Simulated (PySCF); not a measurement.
# From one method to the next for Xe⁺, part 2 of 3

PySCF 2.14.0; each run moves one setting of the base script, with the edits that it forces. The steps go on from the part before.

**4. ROKS**

Variant 2 changes SCF type: UKS → ROKS.

The input, input.py:

```python
from pyscf import gto, dft

mol = gto.M(
    atom='Xe 0 0 0',
    basis='jorge-dzp-dkh',
    charge=1,
    spin=1,
    verbose=4,
)
mf = dft.ROKS(mol, xc='pw91')
mf = mf.sfx2c1e()
mf = mf.newton()
mf.kernel()
mf.analyze()
print('orbital energies (hartree):', mf.mo_energy[..., max(0, mol.nelec[1]-3):mol.nelec[0]+3].round(4))
```

Command:

```console
> OMP_NUM_THREADS=1 python input.py
```

The program printed:

```text
[... 19 set-up lines left out, the same as in an earlier log ...]
******** <class 'pyscf.soscf.newton_ah.SecondOrdersfX2C1eROKS'> ********
method = SecondOrdersfX2C1eROKS
[... 12 set-up lines left out, the same as in an earlier log ...]
num. doubly occ = 26  num. singly occ = 1
[... 22 set-up lines left out, the same as in an earlier log ...]
******** <class 'pyscf.x2c.sfx2c1e.sfX2C1eROKS'> Newton solver flags ********
[... 19 set-up lines left out, the same as in an earlier log ...]
  HOMO = -0.569298012853754  LUMO = 0.0357030682436274  gap/eV = 16.46292
Initial guess E= -7440.10237176641  |g|= 0.481893
macro= 0  E= -7440.11857685218  delta_E= -0.0162051  |g|= 0.00781158  2 KF 8 JK
macro= 1  E= -7440.11857685835  delta_E= -6.1782e-09  |g|= 0.000164261  1 KF 4 JK
macro= 2  E= -7440.11857685836  delta_E= -1.81899e-12  |g|= 5.82959e-06  1 KF 2 JK
Canonicalize SCF orbitals
macro X = 3  E=-7440.11857685836  |g|= 5.82959e-06  total 5 KF 18 JK
converged SCF energy = -7440.11857685836
**** SCF Summaries ****
Total Energy =                       -7440.118576858356391
Nuclear Repulsion Energy =               0.000000000000000
One-electron Energy =               -10117.747120716943755
Two-electron Energy =                 2677.628543858587818
Two-electron Coulomb Energy =         2865.128842636002901
DFT Exchange-Correlation Energy =     -187.500298777415168
HOMO-LUMO gap [eV] =                    16.462917960258164
**** MO energy ****
                Roothaan           | alpha              | beta
MO #1   energy= -1263.03546098336  | -1263.03596988769  | -1263.03495207903  occ= 2
MO #2   energy= -198.338726134007  | -198.338998139723  | -198.338454128291  occ= 2
MO #3   energy= -178.459186296774  | -178.460078638619  | -178.458293954928  occ= 2
MO #4   energy= -178.456793338384  | -178.456999055553  | -178.456587621215  occ= 2
MO #5   energy= -178.456793338163  | -178.456999055331  | -178.456587620994  occ= 2
MO #6   energy= -41.9415897329017  | -41.9420230747793  | -41.941156391024   occ= 2
MO #7   energy= -35.4895663387163  | -35.4905322731176  | -35.4886004043152  occ= 2
MO #8   energy= -35.4832642580947  | -35.4835249215792  | -35.4830035946103  occ= 2
MO #9   energy= -35.4832642565451  | -35.4835249200318  | -35.4830035930584  occ= 2
MO #10  energy= -25.8529987025009  | -25.8537999359712  | -25.8521974690304  occ= 2
MO #11  energy= -25.8516242611336  | -25.8522662088925  | -25.8509823133747  occ= 2
MO #12  energy= -25.8516242601166  | -25.8522662078812  | -25.850982312352   occ= 2
MO #13  energy= -25.8474816437468  | -25.8476415737688  | -25.8473217137247  occ= 2
MO #14  energy= -25.8474816437274  | -25.8476415737498  | -25.8473217137049  occ= 2
MO #15  energy= -8.28327644991458  | -8.28446051659989  | -8.28209238322936  occ= 2
MO #16  energy= -6.17955927719894  | -6.18189325637396  | -6.17722529802398  occ= 2
MO #17  energy= -6.1612180679277   | -6.16185585757455  | -6.16058027828094  occ= 2
MO #18  energy= -6.16121806382732  | -6.16185585358652  | -6.16058027406817  occ= 2
MO #19  energy= -2.41277525096263  | -2.41574639734511  | -2.40980410458012  occ= 2
MO #20  energy= -2.4066556788215   | -2.40886140104565  | -2.40444995659735  occ= 2
MO #21  energy= -2.40665567235297  | -2.40886139809478  | -2.40444994661116  occ= 2
MO #22  energy= -2.38819553764878  | -2.38870689627427  | -2.3876841790233   occ= 2
MO #23  energy= -2.38819553722591  | -2.38870689625988  | -2.38768417819196  occ= 2
MO #24  energy= -1.15273451848606  | -1.16557008133341  | -1.13989895563877  occ= 2
MO #25  energy= -0.631031799528542 | -0.638511701679096 | -0.623551897377996 occ= 2
MO #26  energy= -0.631031778780356 | -0.63851170066363  | -0.623551856897083 occ= 2
MO #27  energy= -0.656401937381036 | -0.687206003091759 | -0.625597871670315 occ= 1
MO #28  energy= -0.0459872310404844 | -0.0568283465641979 | -0.0351461155167728 occ= 0
MO #29  energy= -0.0349627398853899 | -0.0378375589905246 | -0.0320879207802566 occ= 0
MO #30  energy= -0.034962731191273 | -0.0378375552843402 | -0.0320879070982013 occ= 0
MO #31  energy= -0.0286568801029859 | -0.0370486442543178 | -0.0202651159516561 occ= 0
MO #32  energy= 1.05262419656888   | 1.03109547598245   | 1.07415291715523   occ= 0
MO #33  energy= 1.0582588477697    | 1.04245582171979   | 1.07406187381951   occ= 0
MO #34  energy= 1.05825895648341   | 1.04245582285002   | 1.07406209011655   occ= 0
MO #35  energy= 1.08138224157309   | 1.07786245891876   | 1.08490202422738   occ= 0
MO #36  energy= 1.08138225796483   | 1.07786245883512   | 1.08490205709446   occ= 0
MO #37  energy= 1.62286531604165   | 1.62101293426128   | 1.62471769782202   occ= 0
MO #38  energy= 1.62570477318048   | 1.62405746939968   | 1.62735207696127   occ= 0
MO #39  energy= 1.62570478960469   | 1.62405746774455   | 1.62735211146482   occ= 0
MO #40  energy= 1.63427294167095   | 1.63319324311776   | 1.63535264022414   occ= 0
MO #41  energy= 1.63427294930705   | 1.63319324345484   | 1.63535265515926   occ= 0
MO #42  energy= 1.64865984010259   | 1.64843739138798   | 1.64888228881718   occ= 0
MO #43  energy= 1.64865984082523   | 1.64843739141759   | 1.64888229023287   occ= 0
MO #44  energy= 33.3820796802639   | 33.380570977852    | 33.3835883826765   occ= 0
MO #45  energy= 33.3903476419714   | 33.3899721944392   | 33.3907230895039   occ= 0
MO #46  energy= 33.390347643914    | 33.389972196266    | 33.3907230915621   occ= 0
MO #47  energy= 144.706387575871   | 144.705790862534   | 144.706984289215   occ= 0
MO #48  energy= 2296.20950808728   | 2296.20904407284   | 2296.20997210174   occ= 0
 ** Mulliken pop on meta-lowdin orthogonal AOs  **
 ** Mulliken pop  **
pop of  0 Xe 1s           1.99999
pop of  0 Xe 2s           1.99999
pop of  0 Xe 3s           2.00000
pop of  0 Xe 4s           1.99949
pop of  0 Xe 5s           1.97734
pop of  0 Xe 6s           0.01887
pop of  0 Xe 7s           0.00350
pop of  0 Xe 8s           0.00065
pop of  0 Xe 2px          2.00000
pop of  0 Xe 2py          2.00000
pop of  0 Xe 2pz          2.00000
pop of  0 Xe 3px          1.99999
pop of  0 Xe 3py          1.99999
pop of  0 Xe 3pz          1.99999
pop of  0 Xe 4px          1.99871
pop of  0 Xe 4py          1.99888
pop of  0 Xe 4pz          1.99903
pop of  0 Xe 5px          1.34455
pop of  0 Xe 5py          1.66991
pop of  0 Xe 5pz          1.94535
pop of  0 Xe 6px          0.00742
pop of  0 Xe 6py          0.00818
pop of  0 Xe 6pz          0.00883
pop of  0 Xe 7px          0.00555
pop of  0 Xe 7py          0.00643
pop of  0 Xe 7pz          0.00717
pop of  0 Xe 3dxy         1.99999
pop of  0 Xe 3dyz         1.99999
pop of  0 Xe 3dz^2        1.99999
pop of  0 Xe 3dxz         1.99999
pop of  0 Xe 3dx2-y2      1.99999
pop of  0 Xe 4dxy         1.99850
pop of  0 Xe 4dyz         1.99859
pop of  0 Xe 4dz^2        1.99858
pop of  0 Xe 4dxz         1.99854
pop of  0 Xe 4dx2-y2      1.99850
pop of  0 Xe 5dxy         0.00161
pop of  0 Xe 5dyz         0.00143
pop of  0 Xe 5dz^2        0.00146
pop of  0 Xe 5dxz         0.00148
pop of  0 Xe 5dx2-y2      0.00152
pop of  0 Xe 4f-3         0.00001
pop of  0 Xe 4f-2         0.00000
pop of  0 Xe 4f-1         0.00000
pop of  0 Xe 4f+0         0.00000
pop of  0 Xe 4f+1         0.00000
pop of  0 Xe 4f+2         0.00000
pop of  0 Xe 4f+3         0.00001
 ** Mulliken atomic charges  **
charge of    0Xe =      1.00000
Dipole moment(X, Y, Z, Debye): -0.00000, -0.00000,  0.00000
orbital energies (hartree): [-1.1527 -0.631  -0.631  -0.6564 -0.046  -0.035  -0.035 ]
```

Run time: 3 s. Hardware: 1 thread of Intel Xeon Platinum 8259CL at 2.50GHz, shared host.

This run: E(SCF) = -7440.118577 Eh (+0.0061 eV from the base), 3 macro-iterations.

**5. Wb97m-v**

Variant 3 changes functional: pw91 → wb97m-v.

The input, input.py:

```python
from pyscf import gto, dft

mol = gto.M(
    atom='Xe 0 0 0',
    basis='jorge-dzp-dkh',
    charge=1,
    spin=1,
    verbose=4,
)
mf = dft.UKS(mol, xc='wb97m-v')
mf = mf.sfx2c1e()
mf = mf.newton()
mf.kernel()
mf.analyze()
print('orbital energies (hartree):', [e[max(0, n-3):n+3].round(4) for e, n in zip(mf.mo_energy, mol.nelec)])
```

Command:

```console
> OMP_NUM_THREADS=1 python input.py
```

The program printed:

```text
[... 36 set-up lines left out, the same as in an earlier log ...]
XC functionals = wb97m-v
    N. Mardirossian and M. Head-Gordon.,  J. Chem. Phys. 144, 214110 (2016)
[... 8 set-up lines left out, the same as in an earlier log ...]
** Following is NLC and NLC Grids **
NLC functional = wb97m-v
[... 34 set-up lines left out, the same as in an earlier log ...]
[... the frontier-level lines of each cycle are left out ...]
[... 1 set-up line left out, the same as in an earlier log ...]
[... 1 set-up line left out, the same as in an earlier log ...]
[... 1 set-up line left out, the same as in an earlier log ...]
Initial guess E= -7439.04799983441  |g|= 0.283424
[... 1 set-up line left out, the same as in an earlier log ...]
WARN: NLC contribution in gen_response is NOT included
[... 1 set-up line left out, the same as in an earlier log ...]
macro= 0  E= -7439.05774879004  delta_E= -0.00974896  |g|= 0.00396139  2 KF 8 JK

WARN: NLC contribution in gen_response is NOT included

macro= 1  E= -7439.05774879022  delta_E= -1.80989e-10  |g|= 2.96138e-05  1 KF 3 JK
Canonicalize SCF orbitals
macro X = 2  E=-7439.05774879022  |g|= 2.96138e-05  total 4 KF 14 JK
converged SCF energy = -7439.05774879022  <S^2> = 0.75043047  2S+1 = 2.0004304
**** SCF Summaries ****
Total Energy =                       -7439.057748790221922
Nuclear Repulsion Energy =               0.000000000000000
One-electron Energy =               -10117.169209178618985
Two-electron Energy =                 2678.111460388397063
Two-electron Coulomb Energy =         2864.550246333834366
DFT Exchange-Correlation Energy =     -186.438785945437246
**** MO energy ****
                             alpha | beta                alpha | beta
MO #1   energy= -1266.91627978265  | -1266.9148838814   occ= 1 | 1
MO #2   energy= -200.066589703794  | -200.066188516146  occ= 1 | 1
MO #3   energy= -179.807712573723  | -179.805035424509  occ= 1 | 1
MO #4   energy= -179.804724904827  | -179.804299643854  occ= 1 | 1
MO #5   energy= -179.8047249048    | -179.80429964375   occ= 1 | 1
MO #6   energy= -42.8055700996378  | -42.804592211441   occ= 1 | 1
MO #7   energy= -36.1882126120011  | -36.1852303605181  occ= 1 | 1
MO #8   energy= -36.1810598066922  | -36.1805344355771  occ= 1 | 1
MO #9   energy= -36.1810598062215  | -36.1805344352401  occ= 1 | 1
MO #10  energy= -26.3688022025903  | -26.3669020345142  occ= 1 | 1
MO #11  energy= -26.3672373113878  | -26.365750688994   occ= 1 | 1
MO #12  energy= -26.367237311111   | -26.3657506883041  occ= 1 | 1
MO #13  energy= -26.3625372957676  | -26.3622807305224  occ= 1 | 1
MO #14  energy= -26.3625372957119  | -26.3622807304811  occ= 1 | 1
MO #15  energy= -8.67517528694029  | -8.67255749685529  occ= 1 | 1
MO #16  energy= -6.50660857293656  | -6.50020573093547  occ= 1 | 1
MO #17  energy= -6.48623087521161  | -6.48528197452512  occ= 1 | 1
MO #18  energy= -6.48623087375931  | -6.48528197421444  occ= 1 | 1
MO #19  energy= -2.63420204635409  | -2.62832814523605  occ= 1 | 1
MO #20  energy= -2.62734294951483  | -2.62285361918008  occ= 1 | 1
MO #21  energy= -2.62734294620732  | -2.62285361088794  occ= 1 | 1
MO #22  energy= -2.60690649172377  | -2.60635219650146  occ= 1 | 1
MO #23  energy= -2.60690649168371  | -2.60635219591249  occ= 1 | 1
MO #24  energy= -1.34125637307874  | -1.29871928881144  occ= 1 | 1
MO #25  energy= -0.808578134264201 | -0.747347316733009 occ= 1 | 1
MO #26  energy= -0.76282385554471  | -0.74734728562697  occ= 1 | 1
MO #27  energy= -0.7628238534131   | -0.493109996557171 occ= 1 | 0
MO #28  energy= 0.0201891137310018 | 0.0257803261821228 occ= 0 | 0
MO #29  energy= 0.0394723244520621 | 0.0410696823394002 occ= 0 | 0
MO #30  energy= 0.0394723741993378 | 0.0410697278679117 occ= 0 | 0
MO #31  energy= 0.0877226772484838 | 0.0997094814642894 occ= 0 | 0
MO #32  energy= 1.20846385934952   | 1.2633435100173    occ= 0 | 0
MO #33  energy= 1.22041474876      | 1.26334414510892   occ= 0 | 0
MO #34  energy= 1.22041476019829   | 1.26339800516975   occ= 0 | 0
MO #35  energy= 1.2564930248066    | 1.26556047444349   occ= 0 | 0
MO #36  energy= 1.2564930256121    | 1.26556051336905   occ= 0 | 0
MO #37  energy= 1.85474572352133   | 1.85674506325618   occ= 0 | 0
MO #38  energy= 1.85770760317822   | 1.85945183595414   occ= 0 | 0
MO #39  energy= 1.85770762708063   | 1.85945224037864   occ= 0 | 0
MO #40  energy= 1.8667485315268    | 1.86782177763673   occ= 0 | 0
MO #41  energy= 1.86674853388961   | 1.86782183964003   occ= 0 | 0
MO #42  energy= 1.88202930103047   | 1.88189700428163   occ= 0 | 0
MO #43  energy= 1.88202930129968   | 1.88189703342262   occ= 0 | 0
MO #44  energy= 34.1329366344162   | 34.1380755452939   occ= 0 | 0
MO #45  energy= 34.142495300079    | 34.1432592672054   occ= 0 | 0
MO #46  energy= 34.1424953010005   | 34.1432592677143   occ= 0 | 0
MO #47  energy= 145.855353120887   | 145.856959879266   occ= 0 | 0
MO #48  energy= 2304.78609838794   | 2304.78737839666   occ= 0 | 0

To work with the spin densities directly, `use mulliken_meta_spin()` only printing them here.

 ** Mulliken spin pop alpha/beta on meta-lowdin orthogonal AOs **
 ** Mulliken Spin Density (per AO)  **
spin_pop of  0 Xe 1s       -0.00000
spin_pop of  0 Xe 2s        0.00000
spin_pop of  0 Xe 3s        0.00000
spin_pop of  0 Xe 4s       -0.00000
spin_pop of  0 Xe 5s        0.00067
spin_pop of  0 Xe 6s       -0.00072
spin_pop of  0 Xe 7s       -0.00015
spin_pop of  0 Xe 8s       -0.00001
spin_pop of  0 Xe 2px       0.00000
spin_pop of  0 Xe 2py       0.00000
spin_pop of  0 Xe 2pz       0.00000
spin_pop of  0 Xe 3px      -0.00000
spin_pop of  0 Xe 3py      -0.00000
spin_pop of  0 Xe 3pz      -0.00000
spin_pop of  0 Xe 4px       0.00041
spin_pop of  0 Xe 4py       0.00009
spin_pop of  0 Xe 4pz       0.00002
spin_pop of  0 Xe 5px       0.78576
spin_pop of  0 Xe 5py       0.16625
spin_pop of  0 Xe 5pz       0.03515
spin_pop of  0 Xe 6px       0.00474
spin_pop of  0 Xe 6py       0.00153
spin_pop of  0 Xe 6pz       0.00084
spin_pop of  0 Xe 7px       0.00364
spin_pop of  0 Xe 7py       0.00105
spin_pop of  0 Xe 7pz       0.00050
spin_pop of  0 Xe 3dxy     -0.00000
spin_pop of  0 Xe 3dyz     -0.00000
spin_pop of  0 Xe 3dz^2    -0.00000
spin_pop of  0 Xe 3dxz     -0.00000
spin_pop of  0 Xe 3dx2-y2   -0.00000
spin_pop of  0 Xe 4dxy     -0.00017
spin_pop of  0 Xe 4dyz     -0.00006
spin_pop of  0 Xe 4dz^2    -0.00008
spin_pop of  0 Xe 4dxz     -0.00015
spin_pop of  0 Xe 4dx2-y2   -0.00017
spin_pop of  0 Xe 5dxy      0.00025
spin_pop of  0 Xe 5dyz      0.00007
spin_pop of  0 Xe 5dz^2     0.00013
spin_pop of  0 Xe 5dxz      0.00017
spin_pop of  0 Xe 5dx2-y2    0.00023
spin_pop of  0 Xe 4f-3      0.00000
spin_pop of  0 Xe 4f-2      0.00000
spin_pop of  0 Xe 4f-1      0.00000
spin_pop of  0 Xe 4f+0      0.00000
spin_pop of  0 Xe 4f+1      0.00000
spin_pop of  0 Xe 4f+2      0.00000
spin_pop of  0 Xe 4f+3      0.00000
 ** Mulliken Spin Density (per atom)  **
spin density of  0 Xe =      1.00000
 ** Mulliken pop alpha/beta on meta-lowdin orthogonal AOs **
 ** Mulliken pop       alpha | beta **
pop of  0 Xe 1s        1.00000 | 1.00000
pop of  0 Xe 2s        1.00000 | 1.00000
pop of  0 Xe 3s        1.00000 | 1.00000
pop of  0 Xe 4s        0.99975 | 0.99975
pop of  0 Xe 5s        0.99225 | 0.99157
pop of  0 Xe 6s        0.00642 | 0.00714
pop of  0 Xe 7s        0.00111 | 0.00126
pop of  0 Xe 8s        0.00027 | 0.00028
pop of  0 Xe 2px       1.00000 | 1.00000
pop of  0 Xe 2py       1.00000 | 1.00000
pop of  0 Xe 2pz       1.00000 | 1.00000
pop of  0 Xe 3px       0.99999 | 0.99999
pop of  0 Xe 3py       0.99999 | 0.99999
pop of  0 Xe 3pz       0.99999 | 0.99999
pop of  0 Xe 4px       0.99963 | 0.99922
pop of  0 Xe 4py       0.99962 | 0.99953
pop of  0 Xe 4pz       0.99961 | 0.99959
pop of  0 Xe 5px       0.99016 | 0.20440
pop of  0 Xe 5py       0.99168 | 0.82542
pop of  0 Xe 5pz       0.99200 | 0.95684
pop of  0 Xe 6px       0.00581 | 0.00107
pop of  0 Xe 6py       0.00481 | 0.00329
pop of  0 Xe 6pz       0.00460 | 0.00376
pop of  0 Xe 7px       0.00440 | 0.00076
pop of  0 Xe 7py       0.00390 | 0.00285
pop of  0 Xe 7pz       0.00379 | 0.00329
pop of  0 Xe 3dxy      0.99999 | 0.99999
pop of  0 Xe 3dyz      0.99999 | 0.99999
pop of  0 Xe 3dz^2     0.99999 | 0.99999
pop of  0 Xe 3dxz      0.99999 | 0.99999
pop of  0 Xe 3dx2-y2    0.99999 | 0.99999
pop of  0 Xe 4dxy      0.99927 | 0.99944
pop of  0 Xe 4dyz      0.99936 | 0.99943
pop of  0 Xe 4dz^2     0.99934 | 0.99943
pop of  0 Xe 4dxz      0.99929 | 0.99944
pop of  0 Xe 4dx2-y2    0.99927 | 0.99944
pop of  0 Xe 5dxy      0.00082 | 0.00057
pop of  0 Xe 5dyz      0.00065 | 0.00058
pop of  0 Xe 5dz^2     0.00071 | 0.00058
pop of  0 Xe 5dxz      0.00074 | 0.00057
pop of  0 Xe 5dx2-y2    0.00080 | 0.00057
pop of  0 Xe 4f-3      0.00000 | 0.00000
pop of  0 Xe 4f-2      0.00000 | 0.00000
pop of  0 Xe 4f-1      0.00000 | 0.00000
pop of  0 Xe 4f+0      0.00000 | 0.00000
pop of  0 Xe 4f+1      0.00000 | 0.00000
pop of  0 Xe 4f+2      0.00000 | 0.00000
pop of  0 Xe 4f+3      0.00000 | 0.00000
In total            27.00000 | 26.00000
 ** Mulliken atomic charges   ( Nelec_alpha | Nelec_beta ) **
charge of  0Xe =      1.00000  (    27.00000     26.00000 )
Dipole moment(X, Y, Z, Debye): -0.00000, -0.00000,  0.00000
orbital energies (hartree): [array([-0.8086, -0.7628, -0.7628,  0.0202,  0.0395,  0.0395]), array([-1.2987, -0.7473, -0.7473, -0.4931,  0.0258,  0.0411])]
```

Run time: 14 s. Hardware: 1 thread of Intel Xeon Platinum 8259CL at 2.50GHz, shared host.

Result: E(SCF) = -7439.057749 Eh, 2 macro-iterations, ⟨S²⟩ = 0.750.

(Continued in part 3 of 3.)
